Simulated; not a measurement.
# GaNF: the cost of one run

Computed with an electronic-structure code (DFT PBE+D3(BJ), scalar-relativistic, plane waves, PAW, unless a step's input says otherwise).

19 further runs of the same task are left out: 19 set aside as unsound or not needed.

## 1. Starting point

The structure is trigonal, space group P3m1 (No. 156). Conventional cell: a = 3.207 Å, b = 3.207 Å, c = 17.000 Å, α = 90.00°, β = 90.00°, γ = 120.00°. Ga (site symmetry 3m) has 3 N at 1.85 Å and 3 F at 1.88 Å as nearest neighbours. Around N (site symmetry 3m) lie 3 Ga at 1.85 Å and 3 F at 1.88 Å. F (site symmetry 3m) is surrounded by 3 N at 1.88 Å and 3 Ga at 1.88 Å.

Coordinates:

```cif
data_structure
_symmetry_space_group_name_H-M 'P 1'
_symmetry_Int_Tables_number 1
_cell_length_a 3.2066
_cell_length_b 3.2066
_cell_length_c 17.0000
_cell_angle_alpha 90.000
_cell_angle_beta 90.000
_cell_angle_gamma 120.000
_cell_volume 151.38
loop_
_atom_site_label
_atom_site_type_symbol
_atom_site_fract_x
_atom_site_fract_y
_atom_site_fract_z
_atom_site_occupancy
Ga1 Ga 0.33333 0.66667 0.23529 1
N1 N 0.66667 0.33333 0.23529 1
F1 F 0.00000 0.00000 0.21765 1
```

This is the geometry of the first run shown, built on a cell relaxed beforehand with the same method.

## 2. Plan of the line

Atoms count from 1 in the order of the input.

F is moved along a line over the surface and along the normal, above a rigid substrate.

First coordinate, position of F3 along the long diagonal of the hexagonal surface cell, from above Ga1: 9 values from 0.00 to 4.94 Å, periodic. Second coordinate, height of F3 above the plane of Ga1: 8 values from −0.30 to 3.55 Å.

Nothing else is relaxed. Points are written as (first, second).

## 3. Grid point (3.70 Å, −0.30 Å)

The cell repeats along c, and a dipole correction in the vacuum removes the field between the copies.

input.yaml

```yaml
crystal:
  lattice:
    - [3.2065728721, 0.0, 0.0]
    - [-1.603286436, 2.7769735663, 0.0]
    - [0.0, 0.0, 17.0]
  atoms:
    - { symbol: Ga, position: [0.3333333333, 0.6666666667, 0.2352941176] }
    - { symbol: "N", position: [0.6666666667, 0.3333333333, 0.2352941176] }
    - { symbol: F, position: [1.0, 0.0, 0.2176470588], spin: 1.0 }
basis:
  ecutwfc: 420
kpoints:
  mp_grid: { grid: [9, 9, 1] }
hamiltonian:
  xc: pbe
  pseudopotentials: { kind: paw, paw: { folder: soft_1 } }
  dispersion: d3bj
scf:
  occupations: { method: gaussian, width: 0.05 }
output:
  forces: true
  eigenvalues: true
  populations: true
magnetization:
  spin_polarized: true
efield:
  axis: 3
  dipole_correction: true
  ramp_width: 0.04
```

Run with:

```bash
> dft run input.yaml --threads 1 --pin off --max-ram 3072MiB --backend cpu --events-out ev --progress --plain --runs-dir out
```

What time and memory should one allow on 1 thread of Arm Neoverse V1, shared host?

About 15 s, with a peak of 0.36 GiB.
